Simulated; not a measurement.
# Zn3BAs: a trial structure relaxed

Where does this trial cell of Zn3BAs go when cell and atoms are let free?

Program: an electronic-structure code. Level of theory: DFT PBE, scalar-relativistic, plane waves, PAW. These are calculated values, not measurements.

1 further run of the same task is left out (it didn't finish).

## Step 1: Starting point

It takes space group Pm-3m (No. 221, cubic). Conventional cell: a = 4.183 Å, b = 4.183 Å, c = 4.183 Å, α = 90.00°, β = 90.00°, γ = 90.00°. Zn (site symmetry 4/mmm) has 2 B at 2.09 Å and 8 Zn at 2.96 Å and 4 As at 2.96 Å as nearest neighbours. B (site symmetry m-3m) has 6 Zn at 2.09 Å as nearest neighbours. As (site symmetry m-3m) is surrounded by 12 Zn at 2.96 Å.

Coordinates:

```
Zn B As
1.0
     4.18254    0.00000    0.00000
     0.00000    4.18254    0.00000
     0.00000    0.00000    4.18254
Zn B As
3 1 1
Direct
  0.00000 0.50000 0.50000
  0.50000 0.00000 0.50000
  0.50000 0.50000 0.00000
  0.50000 0.50000 0.50000
  0.00000 0.00000 0.00000
```

Recipe of the guess: species swapped into a database cell of Sc3TlB (Pm-3m, No. 221), with Zn on the Sc sites and As on the Tl sites. Lengths come from tabulated atomic sizes and are only a guess.

## Step 2: The guess as it stands, on a coarse mesh

File input.yaml:

```yaml
crystal:
  lattice:
    - [4.18253934, 0.0, 0.0]
    - [0.0, 4.18253934, 0.0]
    - [0.0, 0.0, 4.18253934]
  atoms:
    - { symbol: Zn, position: [0.0, 0.5, 0.5] }
    - { symbol: Zn, position: [0.5, 0.0, 0.5] }
    - { symbol: Zn, position: [0.5, 0.5, 0.0] }
    - { symbol: B, position: [0.5, 0.5, 0.5] }
    - { symbol: As, position: [0.0, 0.0, 0.0] }
basis:
  ecutwfc: 420
kpoints:
  mp_grid: { grid: [4, 4, 4] }
hamiltonian:
  xc: pbe
scf:
  occupations: { method: gaussian, width: 0.1 }
  lower_state_search: "off"
output:
  forces: true
  stress: true
  eigenvalues: true
```

The run is started by

```bash
> dft run input.yaml --threads 1 --pin off --max-ram 2048MiB --backend cpu --events-out ev --progress --plain --runs-dir out
```

Log:

```text
[... 36 lines left out ...]
SCF 1 converged in 8 iterations: F = -14966.901205 eV  dr2 = 9.51e-9
SCF converged after 8 iterations
Free energy (F): -14966.901205 eV
Harris-Foulkes:  -14966.901205 eV  (|F-HF|=6.48e-9)
Internal energy: -14966.861683 eV  (E = F + TS)
E sigma→0 (E₀):  -14966.881444 eV
Entropy (-TS):   -0.039522 eV (-7.904 meV/atom)
Fermi energy:    10.743569 eV
--- Per-component energies (eV) ---
  E_band       = -62.606522
  E_kinetic    = 544.053192
  E_local      = -6262.606040  (includes V_loc(G=0)·N_el)
  E_nonlocal   = 1176.130803
  E_hartree    = 2851.155775
  E_xc         = -524.074579
  E_vxc        = -274.737826  (∫ρ·V_xc dr)
  E_paw        = -7389.432048  (= ΣΔE_a)
  E_vpaw       = -947.752961  (= ΣTr[D̂ρ^β])
  E_aug_tail   = -0.001143  (compensation charges beyond the density's cutoff)
  E_ewald      = -5362.087644
  E_smearing   = -0.039522  (= −TS)
  E_closure    = -0.000000  (closes the sum)
  Σ components = -14966.901205   (vs F -14966.901205, Δ=0.00e0)
--- Forces (eV/Å), atoms counted from 1 ---
  atom   1  Zn     0.00000000     0.00000000     0.00000000
  atom   2  Zn     0.00000000    -0.00000000    -0.00000000
  atom   3  Zn     0.00000000    -0.00000000    -0.00000000
  atom   4  B      0.00000000     0.00000000    -0.00000000
  atom   5  As    -0.00000000    -0.00000000    -0.00000000
  max |Σ_I F_I| component: 1.03e-28 eV/Å
--- Stress (GPa, compression-positive) ---
        5.301138       0.000000       0.000000
       -0.000000       5.301138       0.000000
        0.000000       0.000000       5.301138
  P = ⅓ Tr σ = 5.3011 GPa (53.011 kbar)
--- Band table (eV; the first three rows and the last of 10) ---
  k-point 0: bands = ["-24.7375", "-24.7375", "-24.7375", "-24.7375", "-24.7375", "-1.7517", "0.9261", "3.0534", "3.0534", "3.0534", "3.2256", "3.2256", "3.5954", "3.5954", "3.5954", "3.6020", "3.6020", "3.8572", "3.9232", "3.9232", "3.9232", "5.5103", "6.9189", "6.9189", "6.9189", "10.8554", "10.8554", "11.2564", "11.2564", "11.2564", "15.1861", "17.8877", "17.8877"]
  k-point 1: bands = ["-24.7376", "-24.7376", "-24.7375", "-24.7375", "-24.7371", "-1.3181", "0.8936", "3.0822", "3.1101", "3.1101", "3.1835", "3.3214", "3.3476", "3.5278", "3.5278", "3.5683", "3.6041", "3.7376", "3.7376", "3.7996", "3.9233", "4.2052", "6.9401", "7.5889", "7.5889", "10.2591", "10.7911", "10.7911", "11.2618", "13.5393", "15.3713", "16.4885", "16.5696"]
  k-point 2: bands = ["-24.7376", "-24.7376", "-24.7375", "-24.7374", "-24.7367", "-0.4965", "0.3889", "2.9793", "3.0051", "3.1147", "3.2624", "3.2624", "3.3287", "3.3287", "3.4599", "3.5375", "3.6000", "3.6180", "3.6180", "3.6670", "3.7061", "3.9234", "6.9831", "8.7888", "8.7888", "9.5558", "9.6385", "9.6385", "12.1299", "13.4423", "16.7844", "16.7844", "17.4000"]
  k-point 9: bands = ["-24.7379", "-24.7379", "-24.7379", "-24.7364", "-24.7364", "0.2347", "2.3918", "2.3918", "2.3918", "2.9761", "3.3868", "3.3868", "3.3868", "3.4793", "3.4793", "3.4793", "3.6712", "3.6712", "3.8670", "3.8670", "3.8670", "4.0258", "6.5349", "6.5349", "6.5349", "7.0874", "7.0874", "7.0874", "18.2033", "18.2033", "18.2033", "18.3010", "18.3010"]
```

Run time: 2.2 s. Hardware: 1 thread of Arm Neoverse V2, shared host; peak memory 0.4 GiB.

Read-out: pressure 5.3 GPa, largest force 0.00 eV/Å, gap on this mesh none (metal). A cheap, loose relaxation comes first.

## Step 3: A loose first relaxation

Edit input.yaml of step 2 so:

```diff
@@ -24 +24,6 @@
   eigenvalues: true
+relax:
+  adjacent_minimum: "off"
+  f_tol: 0.04
+  max_steps: 70
+  cell: { stress_tol: 0.4 }
```

The run is started by

```bash
> dft run input.yaml --threads 1 --pin off --max-ram 2048MiB --backend cpu --events-out ev --progress --plain --runs-dir out
```

Log:

```text
Warning: RAYON_NUM_THREADS=1 ignored (pool sized by the plan → 1); use --threads N
Engine: dft, aarch64-unknown-linux-gnu
Pseudopotentials: kind: paw
Pseudopotential: Zn, paw, valence charge 12, recommended cutoff 420 eV (normal), Zn.paw
Pseudopotential: B, paw, valence charge 3, recommended cutoff 420 eV (normal), B.paw
Pseudopotential: As, paw, valence charge 15, recommended cutoff 420 eV (normal), As.paw
Functional definition: PBE
  parameter kappa = 0.804
  parameter beta = 0.06672455060314922
  exchange = pbe_x(kappa = kappa, mu = beta*pi^2/3)
  correlation = pbe_c(beta = beta)
Crystal: 5 atoms, lattice volume = 73.168 Å³
Basis set: ecut = 420 eV, 1365 PW (Γ), exchange–correlation on 60×60×60 points (8 copies of the dense FFT grid, shifted against one another)
Bands: 33, of which v1, the nominal top of the filled ones, is band 27 counted from 1 (26 counted from 0)
Symmetry: 48 space group operations
Space group: Pm-3m (ITA 221), of the structure as read, at distance tolerance 4.2e-5 Å
k-points: 10 of 64
Non-local potential: Zn, projectors of the file, l = 0: 2, l = 1: 2, l = 2: 3, l = 3: 1
Non-local potential: B, projectors of the file, l = 0: 2, l = 1: 2, l = 2: 1
Non-local potential: As, projectors of the file, l = 0: 2, l = 1: 2, l = 2: 3, l = 3: 1
PAW form: soft (Blöchl's): semilocal exchange-correlation on the pseudo side does not see the compensation charge
PAW one-centre angular grid: Zn, 590 points (default); XC on 64 Gauss nodes
PAW one-centre angular grid: B, 110 points (default); XC on 64 Gauss nodes
PAW one-centre angular grid: As, 590 points (default); XC on 64 Gauss nodes
Initial density: superposition of atomic densities (neutral atoms: chi_scale 0, normalization atom), corrected by the library's trained network
Initial wavefunctions: pseudopotential atomic-orbital guess
Functional: x = pbe(κ = 0.804, μ = 0.2195149727645171), c = pbe(β = 0.06672455060314922)
SCF iter   1: F=—  HF=-14966.902512 eV  |F-HF|=—  |Δ(HF+E_count)|=         —  Δρ=2.60e-3  dr2=6.66e-3  ethr=1.77e-3  ⟨swp⟩=6.0  Hψ=1451  notcnv=0
preconditioner: auto → Kerker (q_TF=auto, 2.594 Å⁻¹)  [metal: Δε(μ)=0.028 eV  Ē_g=10.315 eV  σ=0.100 eV  W_gap=0.16  n_scr=18 (ndim 8)  ℏωp=28.8 eV  f_vac=0.000  D(μ)=7.95/eV (n_scr^D=92)]
SCF iter   2: F=—  HF=-14966.901551 eV  |F-HF|=—  |Δ(HF+E_count)|=   9.61e-4  Δρ=1.24e-3  dr2=1.52e-3  ethr=1.23e-5  ⟨swp⟩=2.0  Hψ=459  notcnv=0
SCF iter   3: F=—  HF=-14966.901314 eV  |F-HF|=—  |Δ(HF+E_count)|=   2.37e-4  Δρ=6.60e-4  dr2=2.37e-4  ethr=2.81e-6  ⟨swp⟩=2.1  Hψ=568  notcnv=0
SCF iter   4: F=—  HF=-14966.901230 eV  |F-HF|=—  |Δ(HF+E_count)|=   8.37e-5  Δρ=2.03e-4  dr2=3.05e-5  ethr=4.39e-7  ⟨swp⟩=2.0  Hψ=582  notcnv=0
SCF iter   5: F=—  HF=-14966.901208 eV  |F-HF|=—  |Δ(HF+E_count)|=   2.17e-5  Δρ=1.36e-4  dr2=1.03e-5  ethr=5.65e-8  ⟨swp⟩=2.0  Hψ=589  notcnv=0
SCF iter   6: F=—  HF=-14966.901206 eV  |F-HF|=—  |Δ(HF+E_count)|=   2.43e-6  Δρ=3.98e-5  dr2=1.35e-6  ethr=1.90e-8  ⟨swp⟩=2.0  Hψ=481  notcnv=0
SCF iter   7: F=—  HF=-14966.901205 eV  |F-HF|=—  |Δ(HF+E_count)|=   3.20e-7  Δρ=1.17e-5  dr2=7.54e-8  ethr=1.85e-10  ⟨swp⟩=6.6  Hψ=1700  notcnv=0
SCF iter   8: F=-14966.901205 eV  HF=-14966.901205 eV  |F-HF|=6.48e-9  |Δ(HF+E_count)|=   1.07e-7  Δρ=4.03e-6  dr2=9.51e-9  ethr=1.40e-10  ⟨swp⟩=4.7  Hψ=1198  notcnv=0
SCF 1 converged in 8 iterations: F = -14966.901205 eV  dr2 = 9.51e-9
relax step   1: F+E_penalty+E_count = -14966.90120527 eV  Δ(F+E_penalty+E_count) = +0.000e0 eV  max|allowed force component| = 3.426e-29 eV/Å  Δτ_max = 0.0000 Å  P = +5.301 GPa  Ω = 73.168 Å³  (8 SCF iters, dr2 threshold 1.00e-7 eV, accepted)
Crystal: 5 atoms, lattice volume = 76.174 Å³
Basis set: ecut = 420 eV, 1503 PW (Γ), exchange–correlation on 60×60×60 points (8 copies of the dense FFT grid, shifted against one another)
Initial density: handed on by an earlier stage of this run
Initial wavefunctions: those handed on with the density
iter 1 solved again at ethr=8.23e-5 eV; its pass at ethr=3.10e-3 eV (dr2=4.45e-2 eV) is discarded
SCF iter   1: F=—  HF=-14966.973759 eV  |F-HF|=—  |Δ(HF+E_count)|=         —  Δρ=5.51e-3  dr2=4.52e-2  ethr=8.23e-5  ⟨swp⟩=1.3  Hψ=1625  notcnv=0
preconditioner: auto → Kerker (q_TF=auto, 2.576 Å⁻¹)  [metal: Δε(μ)=0.038 eV  Ē_g=10.156 eV  σ=0.100 eV  W_gap=0.21  n_scr=26 (ndim 8)  ℏωp=28.2 eV  f_vac=0.000  D(μ)=7.66/eV (n_scr^D=92)]
SCF iter   2: F=—  HF=-14966.964267 eV  |F-HF|=—  |Δ(HF+E_count)|=   9.49e-3  Δρ=2.04e-3  dr2=8.33e-3  ethr=8.23e-5  ⟨swp⟩=2.0  Hψ=542  notcnv=0
SCF iter   3: F=—  HF=-14966.962417 eV  |F-HF|=—  |Δ(HF+E_count)|=   1.85e-3  Δρ=1.65e-3  dr2=1.64e-3  ethr=1.54e-5  ⟨swp⟩=2.0  Hψ=539  notcnv=0
SCF iter   4: F=—  HF=-14966.961724 eV  |F-HF|=—  |Δ(HF+E_count)|=   6.93e-4  Δρ=3.92e-4  dr2=1.15e-4  ethr=3.04e-6  ⟨swp⟩=2.0  Hψ=541  notcnv=0
SCF iter   5: F=—  HF=-14966.961685 eV  |F-HF|=—  |Δ(HF+E_count)|=   3.89e-5  Δρ=1.46e-4  dr2=1.66e-5  ethr=2.12e-7  ⟨swp⟩=2.3  Hψ=574  notcnv=0
SCF iter   6: F=—  HF=-14966.961680 eV  |F-HF|=—  |Δ(HF+E_count)|=   5.25e-6  Δρ=6.49e-5  dr2=4.39e-6  ethr=3.08e-8  ⟨swp⟩=2.0  Hψ=594  notcnv=0
SCF iter   7: F=-14966.961679 eV  HF=-14966.961679 eV  |F-HF|=4.73e-8  |Δ(HF+E_count)|=   8.44e-7  Δρ=2.82e-5  dr2=4.27e-7  ethr=9.26e-10  ⟨swp⟩=4.5  Hψ=1568  notcnv=0
the search or the solves at the SCF's close seem to have found levels that the self-consistency loop had missed (the run counts 1). By its estimate they hold under 1e-12 electrons; where the run keeps them, the occupations were computed again with them
SCF 2 converged in 7 iterations: F = -14966.961679 eV  dr2 = 4.27e-7
relax step   2: F+E_penalty+E_count = -14966.96167919 eV  Δ(F+E_penalty+E_count) = -6.047e-2 eV  max|allowed force component| = 9.085e-30 eV/Å  Δτ_max = 0.0000 Å  P = +1.568 GPa  Ω = 76.174 Å³  energy of the carried Pulay correction = -2.780e-3 eV  (7 SCF iters, dr2 threshold 5.00e-7 eV, accepted)
Crystal: 5 atoms, lattice volume = 77.511 Å³
iter 1 solved again at ethr=1.48e-5 eV; its pass at ethr=3.10e-3 eV (dr2=7.98e-3 eV) is discarded
SCF iter   1: F=—  HF=-14966.969629 eV  |F-HF|=—  |Δ(HF+E_count)|=         —  Δρ=2.27e-3  dr2=8.26e-3  ethr=1.48e-5  ⟨swp⟩=1.9  Hψ=1587  notcnv=0
preconditioner: auto → Kerker (q_TF=auto, 2.569 Å⁻¹)  [metal: Δε(μ)=0.044 eV  Ē_g=10.037 eV  σ=0.100 eV  W_gap=0.24  n_scr=26 (ndim 8)  ℏωp=28.0 eV  f_vac=0.000  D(μ)=7.22/eV (n_scr^D=80)]
SCF iter   2: F=—  HF=-14966.967944 eV  |F-HF|=—  |Δ(HF+E_count)|=   1.69e-3  Δρ=8.36e-4  dr2=1.48e-3  ethr=1.48e-5  ⟨swp⟩=2.1  Hψ=515  notcnv=0
SCF iter   3: F=—  HF=-14966.967624 eV  |F-HF|=—  |Δ(HF+E_count)|=   3.20e-4  Δρ=6.40e-4  dr2=2.45e-4  ethr=2.75e-6  ⟨swp⟩=2.0  Hψ=537  notcnv=0
SCF iter   4: F=—  HF=-14966.967490 eV  |F-HF|=—  |Δ(HF+E_count)|=   1.34e-4  Δρ=1.64e-4  dr2=2.14e-5  ethr=4.53e-7  ⟨swp⟩=2.0  Hψ=528  notcnv=0
SCF iter   5: F=—  HF=-14966.967488 eV  |F-HF|=—  |Δ(HF+E_count)|=   1.91e-6  Δρ=5.53e-5  dr2=2.65e-6  ethr=3.97e-8  ⟨swp⟩=2.3  Hψ=557  notcnv=0
SCF iter   6: F=—  HF=-14966.967488 eV  |F-HF|=—  |Δ(HF+E_count)|=   8.01e-7  Δρ=2.75e-5  dr2=7.48e-7  ethr=9.26e-10  ⟨swp⟩=6.8  Hψ=1657  notcnv=0
SCF iter   7: F=-14966.967487 eV  HF=-14966.967487 eV  |F-HF|=1.83e-8  |Δ(HF+E_count)|=   1.38e-7  Δρ=1.02e-5  dr2=5.50e-8  ethr=9.26e-10  ⟨swp⟩=4.2  Hψ=1221  notcnv=0
SCF 3 converged in 7 iterations: F = -14966.967487 eV  dr2 = 5.50e-8
relax step   3: F+E_penalty+E_count = -14966.96748743 eV  Δ(F+E_penalty+E_count) = -5.808e-3 eV  max|allowed force component| = 8.362e-30 eV/Å  Δτ_max = 0.0000 Å  P = +0.132 GPa  Ω = 77.511 Å³  energy of the carried Pulay correction = -3.982e-3 eV  (7 SCF iters, dr2 threshold 5.00e-7 eV, accepted)
Initial wavefunctions: pseudopotential atomic-orbital guess (no wavefunctions were taken with the density)
iter 1 solved again at ethr=4.47e-8 eV; its pass at ethr=3.10e-3 eV (dr2=2.41e-5 eV) is discarded
SCF iter   1: F=—  HF=-14966.969654 eV  |F-HF|=—  |Δ(HF+E_count)|=         —  Δρ=6.93e-4  dr2=1.06e-5  ethr=4.47e-8  ⟨swp⟩=2.6  Hψ=2169  notcnv=0
preconditioner: auto → Kerker (q_TF=auto, 2.569 Å⁻¹)  [metal: Δε(μ)=0.048 eV  Ē_g=10.018 eV  σ=0.100 eV  W_gap=0.26  n_scr=26 (ndim 8)  ℏωp=28.0 eV  f_vac=0.000  D(μ)=7.18/eV (n_scr^D=80)]
SCF iter   2: F=—  HF=-14966.971055 eV  |F-HF|=—  |Δ(HF+E_count)|=   1.40e-3  Δρ=3.85e-4  dr2=1.28e-5  ethr=1.96e-8  ⟨swp⟩=2.1  Hψ=564  notcnv=0
SCF iter   3: F=—  HF=-14966.971448 eV  |F-HF|=—  |Δ(HF+E_count)|=   3.93e-4  Δρ=1.43e-4  dr2=6.43e-7  ethr=1.96e-8  ⟨swp⟩=2.0  Hψ=489  notcnv=0
SCF iter   4: F=—  HF=-14966.971520 eV  |F-HF|=—  |Δ(HF+E_count)|=   7.25e-5  Δρ=1.14e-5  dr2=3.11e-8  ethr=1.19e-9  ⟨swp⟩=2.0  Hψ=552  notcnv=0
SCF iter   5: F=—  HF=-14966.971521 eV  |F-HF|=—  |Δ(HF+E_count)|=   3.78e-7  Δρ=4.09e-6  dr2=3.87e-9  ethr=5.77e-11  ⟨swp⟩=2.1  Hψ=624  notcnv=0
SCF iter   6: F=-14966.971521 eV  HF=-14966.971520 eV  |F-HF|=3.89e-8  |Δ(HF+E_count)|=   2.42e-8  Δρ=3.53e-6  dr2=8.18e-10  ethr=5.93e-12  ⟨swp⟩=5.1  Hψ=1286  notcnv=0
SCF 4 converged in 6 iterations: F = -14966.971521 eV  dr2 = 8.18e-10
relax step   4: F+E_penalty+E_count = -14966.97152052 eV  Δ(F+E_penalty+E_count) = -4.033e-3 eV  max|allowed force component| = 5.838e-30 eV/Å  Δτ_max = 0.0000 Å  P = +0.128 GPa  Ω = 77.511 Å³  stress off target by 1.28e-1 GPa  SCF on the basis re-selected at this cell (its energy is not comparable with the rows above)  (6 SCF iters)
basis re-selected at this cell: Δ(F+E_penalty+E_count) = -4.033e-3 eV, ΔP = -0.004 GPa vs the last step (what re-selecting the basis moved, of the pressure what is left beyond the Pulay correction that the steps carried, after the strain that the cell walked since its last selection, with what the two solves' SCF thresholds leave and, on support functions, any second-order correction that the steps lacked; it is no measure of the basis error at this ecutwfc). This SCF's stress stands 1.28e-1 GPa from its target on what of the cell is left free (relax.cell.stress_tol is 4.00e-1 GPa) and its largest allowed force component is 5.84e-30 eV/Å (relax.f_tol is 4.00e-2 eV/Å): within both
SCF converged after 6 iterations
Free energy (F): -14966.971521 eV
Harris-Foulkes:  -14966.971520 eV  (|F-HF|=3.89e-8)
Internal energy: -14966.935643 eV  (E = F + TS)
E sigma→0 (E₀):  -14966.953582 eV
Entropy (-TS):   -0.035877 eV (-7.175 meV/atom)
Fermi energy:    9.867648 eV
--- Per-component energies (eV) ---
  E_band       = -101.950502
  E_kinetic    = 540.028559
  E_local      = -6426.067995  (includes V_loc(G=0)·N_el)
  E_nonlocal   = 1177.448328
  E_hartree    = 2914.574912
  E_xc         = -521.881144
  E_vxc        = -271.798066  (∫ρ·V_xc dr)
  E_paw        = -7391.041250  (= ΣΔE_a)
  E_vpaw       = -950.711979  (= ΣTr[D̂ρ^β])
  E_aug_tail   = -0.001102  (compensation charges beyond the density's cutoff)
  E_ewald      = -5259.995951
  E_smearing   = -0.035877  (= −TS)
  E_closure    = 0.000000  (closes the sum)
  Σ components = -14966.971521   (vs F -14966.971521, Δ=0.00e0)
--- Forces (eV/Å), atoms counted from 1 ---
  atom   1  Zn    -0.00000000     0.00000000     0.00000000
  atom   2  Zn    -0.00000000    -0.00000000     0.00000000
  atom   3  Zn     0.00000000     0.00000000     0.00000000
  atom   4  B     -0.00000000    -0.00000000     0.00000000
  atom   5  As     0.00000000     0.00000000     0.00000000
  max |Σ_I F_I| component: 1.50e-29 eV/Å
--- Stress (GPa, compression-positive) ---
        0.127663      -0.000000      -0.000000
       -0.000000       0.127663       0.000000
       -0.000000       0.000000       0.127663
  P = ⅓ Tr σ = 0.1277 GPa (1.277 kbar)
--- Band table (eV; the first three rows and the last of 10) ---
  k-point 0: bands = ["-25.5962", "-25.5962", "-25.5962", "-25.5962", "-25.5962", "-2.1938", "0.3396", "2.3930", "2.3930", "2.3930", "2.5451", "2.5451", "2.8653", "2.8653", "2.8653", "2.8804", "2.8804", "3.0963", "3.1659", "3.1659", "3.1659", "4.5709", "6.3264", "6.3264", "6.3264", "9.9480", "9.9480", "10.3913", "10.3913", "10.3913", "13.8504", "16.8687", "16.8687"]
  k-point 1: bands = ["-25.5963", "-25.5963", "-25.5962", "-25.5962", "-25.5959", "-1.7950", "0.3128", "2.4186", "2.4458", "2.4458", "2.5174", "2.6287", "2.6603", "2.8118", "2.8118", "2.8414", "2.8824", "3.0042", "3.0042", "3.0455", "3.1660", "3.4961", "6.1242", "6.9425", "6.9425", "9.3566", "9.9464", "9.9464", "10.3327", "12.5400", "14.4359", "15.2011", "15.6124"]
  k-point 2: bands = ["-25.5964", "-25.5964", "-25.5962", "-25.5962", "-25.5956", "-1.0849", "-0.0871", "2.3319", "2.3817", "2.4475", "2.5836", "2.5836", "2.6473", "2.6473", "2.7495", "2.8141", "2.8793", "2.8900", "2.8900", "2.9631", "2.9686", "3.1660", "6.1198", "8.0730", "8.0730", "8.6432", "8.8509", "8.8509", "11.0930", "12.6576", "15.8080", "15.8080", "16.0578"]
  k-point 9: bands = ["-25.5965", "-25.5965", "-25.5965", "-25.5954", "-25.5954", "-0.4409", "1.8167", "1.8167", "1.8167", "2.3582", "2.6821", "2.6821", "2.6821", "2.7758", "2.7758", "2.7758", "2.9312", "2.9312", "3.1113", "3.1113", "3.1113", "3.1999", "5.9815", "5.9815", "5.9815", "6.2965", "6.2965", "6.2965", "16.9655", "16.9655", "16.9655", "17.1456", "17.1456"]
--- Relaxed structure (3 steps of the walk, 3 accepted, 1 SCFs on fresh bases) ---
  F+E_penalty+E_count = -14966.97152052 eV   max|allowed force component| = 5.838e-30 eV/Å   (the final SCF, on the basis selected at the relaxed cell)
  cell:  # Å, volume = 77.5114 Å³
    - [4.263718589501751, -6.419766481290789e-35, 1.925929944387236e-34]
    - [3.209883240645393e-34, 4.263718589501751, 0.0]
    - [-1.925929944387236e-34, -6.419766481290786e-35, 4.263718589501751]
  atoms:
    - { symbol: Zn, position: [5.947725315324966e-36, 0.5, 0.5] }
    - { symbol: Zn, position: [0.5, -2.686069497268206e-36, 0.5] }
    - { symbol: Zn, position: [0.5, 0.5, 1.9186210694426814e-37] }
    - { symbol: B, position: [0.5, 0.5, 0.5] }
    - { symbol: As, position: [-1.7267589624298843e-36, 1.3910002753741815e-36, 2.110483176418312e-36] }
```

Run time: 8.8 s. Hardware: 1 thread of Arm Neoverse V2, shared host; peak memory 0.42 GiB.

Relaxation path:

| step | energy from step 1 (eV/cell) | largest force component (eV/Å) | pressure (GPa) | volume (Å³) |
| --- | --- | --- | --- | --- |
| 1 | 0.0000 | 0.0000 | 5.30 | 73.17 |
| 2 | -0.0605 | 0.0000 | 1.57 | 76.17 |
| 3 | -0.0663 | 0.0000 | 0.13 | 77.51 |
| 4 | -0.0703 | 0.0000 | 0.13 | 77.51 |

Step 1 is the start. Step 4 repeats the geometry before it on a plane-wave basis chosen anew for that cell, so its energy need not be comparable with the rows above.

|  | before | after | change |
| --- | --- | --- | --- |
| a (Å) | 4.183 | 4.264 | +1.9 % |
| b (Å) | 4.183 | 4.264 | +1.9 % |
| c (Å) | 4.183 | 4.264 | +1.9 % |
| volume (Å³/atom) | 14.63 | 15.50 | +5.9 % |
| shortest distance (Å) | 2.091 | 2.132 | +1.9 % |
| space group (0.01 Å) | Pm-3m | Pm-3m | same |

Forces and stress were held to the start's 48 operations: a distortion of lower symmetry was not tested.

(Part 1 of 2 ends here.)
